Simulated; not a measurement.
# CAM-B3LYP/STO-3G run of S2F2 (Difluorodisulfane)

What is the electronic atomisation energy of S2F2 (Difluorodisulfane) at CAM-B3LYP/STO-3G? 

The calculation is run with an electronic-structure code.

40 further runs of the same task are left out: 7 that didn't finish, 33 set aside as unsound or not needed.

### Step 1. Starting point

S2F2 has 4 atoms, charge 0, and is taken as a singlet. As SMILES, `FSSF`. The coordinates come from a PBE0-D4/def2-TZVP relaxation.

Bond lengths: F1–S2 1.631 Å, S2–S3 1.890 Å, S3–F4 1.631 Å. Angles: F1–S2–S3 108.6°, S2–S3–F4 108.6°.

### Step 2. A single-point energy at CAM-B3LYP/STO-3G

in.yaml

```yaml
crystal:
  periodic: [false, false, false]
  atoms:
    - {symbol: F, position_ang: [-1.783750, -0.199930, -0.621590]}
    - {symbol: S, position_ang: [-0.467670, 0.764150, -0.632370]}
    - {symbol: S, position_ang: [1.044990, -0.276390, -0.184720]}
    - {symbol: F, position_ang: [1.206410, -0.287820, 1.438680]}
basis:
  gaussian:
    orbitals: STO-3G
hamiltonian:
  xc: {name: CAM-B3LYP}
accuracy: high
```

Command:

```bash
$ dft run in.yaml --threads 1 --pin off --max-ram 3480MiB --events-out events.jsonl --progress --plain --runs-dir runs
```

The program printed:

```text
Warning: RAYON_NUM_THREADS=1 ignored (pool sized by the plan → 1); use --threads N
Functional definition: CAM-B3LYP
  name "CAM-B3LYP"
  parameter alpha = 0.19
  parameter beta = 0.46
  parameter omega = 0.33/bohr
  parameter ac = 0.81
  exchange = (1 - alpha - beta)*b88_x + beta*b88_x_sr(omega) + alpha*exact_x + beta*exact_x_lr(omega)
  correlation = (1 - ac)*vwn5_c + ac*lyp_c
522 factors; integrals over basis functions are off by at most 2.6e-8 eV
181 factors; integrals over basis functions are off by at most 8.4e-10 eV
mean field evaluation 1: about -26778.0691 eV, gradient 1.9e1 eV
mean field evaluation 2: about -26778.6979 eV, gradient 1.7e1 eV
mean field evaluation 4: about -26779.8352 eV, gradient 8.6e-2 eV
mean field evaluation 8: about -26779.8510 eV, gradient 2.0e-4 eV
mean field evaluation 16: about -26779.8510 eV, gradient 3.0e-8 eV
mean field -26779.85102172 eV, -984.1413730131 hartree, gradient 3.0e-8 eV, S^2 0.000000; 0 other end points of the search recorded, 0 dependent functions left out
reference -26779.85103207 eV, -984.1413733934 hartree; 25, 25 occupied and 3, 3 virtual orbitals, 522 factors
Total energy: -26779.85103207 eV, -984.1413733934 hartree
```

Run time: 1.3 s. Hardware: 1 thread of Arm Neoverse V2, shared host; peak memory 0.11 GiB.

### Step 3. The F atom, same level

job.yaml

```yaml
crystal:
  periodic: [false, false, false]
  atoms:
    - {symbol: F, position_ang: [0.000000, 0.000000, 0.000000]}
basis:
  gaussian:
    orbitals: STO-3G
magnetization:
  spin_polarized: true
  initial_magnetization: 1
hamiltonian:
  xc: {name: CAM-B3LYP}
accuracy: high
```

Command:

```bash
$ dft run job.yaml --threads 1 --pin off --max-ram 3480MiB --events-out events.jsonl --progress --plain --runs-dir runs
```

The program printed:

```text
Warning: RAYON_NUM_THREADS=1 ignored (pool sized by the plan → 1); use --threads N
Functional definition: CAM-B3LYP
  name "CAM-B3LYP"
  parameter alpha = 0.19
  parameter beta = 0.46
  parameter omega = 0.33/bohr
  parameter ac = 0.81
  exchange = (1 - alpha - beta)*b88_x + beta*b88_x_sr(omega) + alpha*exact_x + beta*exact_x_lr(omega)
  correlation = (1 - ac)*vwn5_c + ac*lyp_c
15 factors; integrals over basis functions are off by at most 1.2e-9 eV
14 factors; integrals over basis functions are off by at most 2.3e-9 eV
mean field evaluation 1: about -2673.2417 eV, gradient 1.8e-12 eV
mean field evaluation 2: about -2673.2426 eV, gradient 1.0e-11 eV
mean field -2673.24259106 eV, -98.2398532327 hartree, gradient 0.0e0 eV, S^2 0.750000; 0 other end points of the search recorded, 0 dependent functions left out
reference -2673.24259442 eV, -98.2398533560 hartree; 5, 4 occupied and 0, 1 virtual orbitals, 15 factors
Total energy: -2673.24259442 eV, -98.2398533560 hartree
```

Wall time 0.18 s (1 thread of Arm Neoverse V2, shared host).

### Step 4. The S atom at the same level

in.yaml

```yaml
crystal:
  periodic: [false, false, false]
  atoms:
    - {symbol: S, position_ang: [0.000000, 0.000000, 0.000000]}
basis:
  gaussian: {orbitals: STO-3G}
hamiltonian: {xc: {name: CAM-B3LYP}}
magnetization: {spin_polarized: true, initial_magnetization: 2}
accuracy: high
```

Run the same way, it converges to -393.66192 Eh (log not shown).

### Step 5. What came out

Level: CAM-B3LYP/STO-3G.

| quantity | value |
| --- | --- |
| molecule: total energy | -984.14137 Eh |
| F atom: total energy | -98.23985 Eh |
| F atom: ⟨S²⟩ | 0.750 |
| S atom: total energy | -393.66192 Eh |
| S atom: ⟨S²⟩ | 2.000 |
| electronic atomisation energy | 9.193 eV |

What this shows: Taking the molecule apart into free atoms costs 9.19 eV (212 kcal/mol), before zero-point energy and without spin-orbit coupling. In a minimal basis such a difference can be off by several eV, whatever the method.
